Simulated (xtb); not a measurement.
# triplet CH4BNO3, run twice

Aim: a single-point energy of triplet CH4BNO3 at GFN1-xTB.

The calculation is run with xtb 6.7.1.

3 further runs of the same task are left out: 3 set aside as unsound or not needed.

## Step 1: The system as given

The species is CH4BNO3 (10 atoms), meant as a triplet with charge 0. SMILES of the parent species: `OB1NC1(O)O`. The shape was relaxed beforehand at GFN2-xTB. This is one conformer, not always the lowest.

Bond lengths: O1–B2 1.335 Å, B2–N3 1.368 Å, B2–C4 1.544 Å, N3–C4 1.464 Å, C4–O5 1.379 Å, C4–O6 1.411 Å, O1–H7 0.956 Å, N3–H8 1.001 Å, O5–H9 0.967 Å, O6–H10 0.961 Å. Some angles: O1–B2–N3 142.1°, O1–B2–C4 157.9°, N3–B2–C4 60.0°, B2–N3–C4 66.0°, B2–C4–N3 54.0°, B2–C4–O5 123.1°, B2–C4–O6 127.1°, N3–C4–O5 117.1°, N3–C4–O6 114.7°, O5–C4–O6 108.0°.

## Step 2: Try one

xtb.inp

```
$chrg 0
$spin 2
$end
```

input.xyz

```xyz
10

O      0.02449    -2.87837    -3.37163
B      0.13627    -1.48117    -1.27454
N      1.30213    -1.35008     1.03007
C     -0.42978     0.74752     0.52272
O     -2.58390     0.88819     1.98187
O      0.71339     3.15639     0.50526
H     -1.10846    -2.30919    -4.65927
H      2.26166    -1.97954     2.53435
H     -2.21774     1.91582     3.44898
H      2.05937     3.19367    -0.71231
```

Launch:

```console
xtb input.xyz --gfn 1 --json --cma --iterations 100 --input xtb.inp > xtb.out 2> xtb.err
```

Log:

```text
* xtb version 6.7.1
[...]
          :  # basis functions                  32          :
[...]
          :  # electrons                        34          :
[...]
          :  Hamiltonian                  GFN1-xTB          :
[...]
          :  net charge                          0          :
          :  unpaired electrons                  2          :
[...]
   *** convergence criteria satisfied after 38 iterations ***
[...]
         ::                     SUMMARY                     ::
         :::::::::::::::::::::::::::::::::::::::::::::::::::::
         :: total energy             -21.365408781060 Eh    ::
         :: gradient norm              0.236629477630 Eh/a0 ::
         :: HOMO-LUMO gap              0.343428692045 eV    ::
         ::.................................................::
         :: SCC energy               -21.362597488650 Eh    ::
         :: -> electrostatic           0.213464069899 Eh    ::
         :: repulsion energy           0.000014728908 Eh    ::
         :: dispersion energy         -0.002826021318 Eh    ::
         :: halogen bond corr.         0.000000000000 Eh    ::
         :: add. restraining           0.000000000000 Eh    ::
         :: total charge               0.000000000000 e     ::
         :::::::::::::::::::::::::::::::::::::::::::::::::::::
[...]
        18        1.0145           -0.4558194             -12.4035 (HOMO)
        19        0.0013           -0.4431987             -12.0600 (LUMO)
[...]
     #   Z sym  total        # sym  WBO       # sym  WBO       # sym  WBO
 ---------------------------------------------------------------------------
     1   8 O    1.562 --     7 H    0.930     2 B    0.536
     2   5 B    0.917 --     1 O    0.536     3 N    0.197     4 C    0.103
     3   7 N    1.739 --     8 H    0.898     4 C    0.446     2 B    0.197
     4   6 C    2.270 --     5 O    0.871     6 O    0.830     3 N    0.446
                             2 B    0.103
     5   8 O    1.874 --     9 H    0.921     4 C    0.871
     6   8 O    1.861 --    10 H    0.941     4 C    0.830
     7   1 H    0.941 --     1 O    0.930
     8   1 H    0.950 --     3 N    0.898
     9   1 H    0.926 --     5 O    0.921
    10   1 H    0.944 --     6 O    0.941
 ---------------------------------------------------------------------------
[...]
          | TOTAL ENERGY              -21.365408781060 Eh   |
          | GRADIENT NORM               0.236629477630 Eh/α |
          | HOMO-LUMO GAP               0.343428692045 eV   |
           -------------------------------------------------
[...]
```

Standard error:

```text
normal termination of xtb
```

Run time: 0.029 s. Hardware: 1 thread of Intel Xeon Platinum 8375C at 2.90GHz (Ice Lake), shared host.

## Step 3: Reading the log

The program ended normally, but the settings are unsound, so its numbers aren't properties of the molecule.

What is wrong: numbers in bohr are read as ångström, which stretches the molecule by 1.89. As the program read them, the closest atoms are 1.81 Å apart, against 0.96 Å in the sound input.

## Step 4: Second attempt

detailed.inp

```
$chrg 0
$spin 2
$end
```

geo.gen

```
10 C
 O B N C H
   1  1      0.01296000     -1.52317000     -1.78419000
   2  2      0.07211000     -0.78380000     -0.67446000
   3  3      0.68906000     -0.71443000      0.54509000
   4  4     -0.22743000      0.39557000      0.27661000
   5  1     -1.36734000      0.47001000      1.04876000
   6  1      0.37751000      1.67029000      0.26737000
   7  5     -0.58657000     -1.22197000     -2.46558000
   8  5      1.19682000     -1.04753000      1.34112000
   9  5     -1.17358000      1.01381000      1.82512000
  10  5      1.08977000      1.69002000     -0.37694000
```

Launch:

```console
xtb --gfn1 --json --cma -I detailed.inp --sp -- geo.gen | tee geo.out
```

Log, shortened:

```text
* xtb version 6.7.1
[...]
[WARNING] Please study the warnings concerning your input carefully
-1- prog_main_parseArguments: The use of '--gfn1' is discouraged, please use '--gfn 1' next time
########################################################################
[...]
          :  # basis functions                  32          :
[...]
          :  # electrons                        34          :
[...]
          :  Hamiltonian                  GFN1-xTB          :
[...]
          :  net charge                          0          :
          :  unpaired electrons                  2          :
[...]
   *** convergence criteria satisfied after 15 iterations ***
[...]
         ::                     SUMMARY                     ::
         :::::::::::::::::::::::::::::::::::::::::::::::::::::
         :: total energy             -22.748609640692 Eh    ::
         :: gradient norm              0.141775215645 Eh/a0 ::
         :: HOMO-LUMO gap              0.724037554165 eV    ::
         ::.................................................::
         :: SCC energy               -22.922814726194 Eh    ::
         :: -> electrostatic           0.132528887933 Eh    ::
         :: repulsion energy           0.176886311257 Eh    ::
         :: dispersion energy         -0.002681225755 Eh    ::
         :: halogen bond corr.         0.000000000000 Eh    ::
         :: add. restraining           0.000000000000 Eh    ::
         :: total charge              -0.000000000234 e     ::
         :::::::::::::::::::::::::::::::::::::::::::::::::::::
[...]
        18        1.0000           -0.1497381              -4.0746 (HOMO)
        19        0.0000           -0.1231302              -3.3505 (LUMO)
[...]
          | TOTAL ENERGY              -22.748609640692 Eh   |
          | GRADIENT NORM               0.141775215645 Eh/α |
          | HOMO-LUMO GAP               0.724037554165 eV   |
           -------------------------------------------------
[...]
```

Standard error:

```text
normal termination of xtb
```

It took 0.033 s on 1 thread of Intel Xeon Platinum 8375C at 2.90GHz (Ice Lake), shared host.

## Step 5: Summary of results

At GFN1-xTB:

| quantity | value |
| --- | --- |
| total energy | -22.74861 Eh |
| dipole moment | 2.14 D |
| HOMO energy (partly filled) | -4.07 eV |
| LUMO energy | -3.35 eV |
| dispersion energy | -7.04 kJ/mol |

In words: The first attempt's energy was +37.639 eV off this one. Mulliken charges run from -0.55 on O1 to +0.54 on C4.
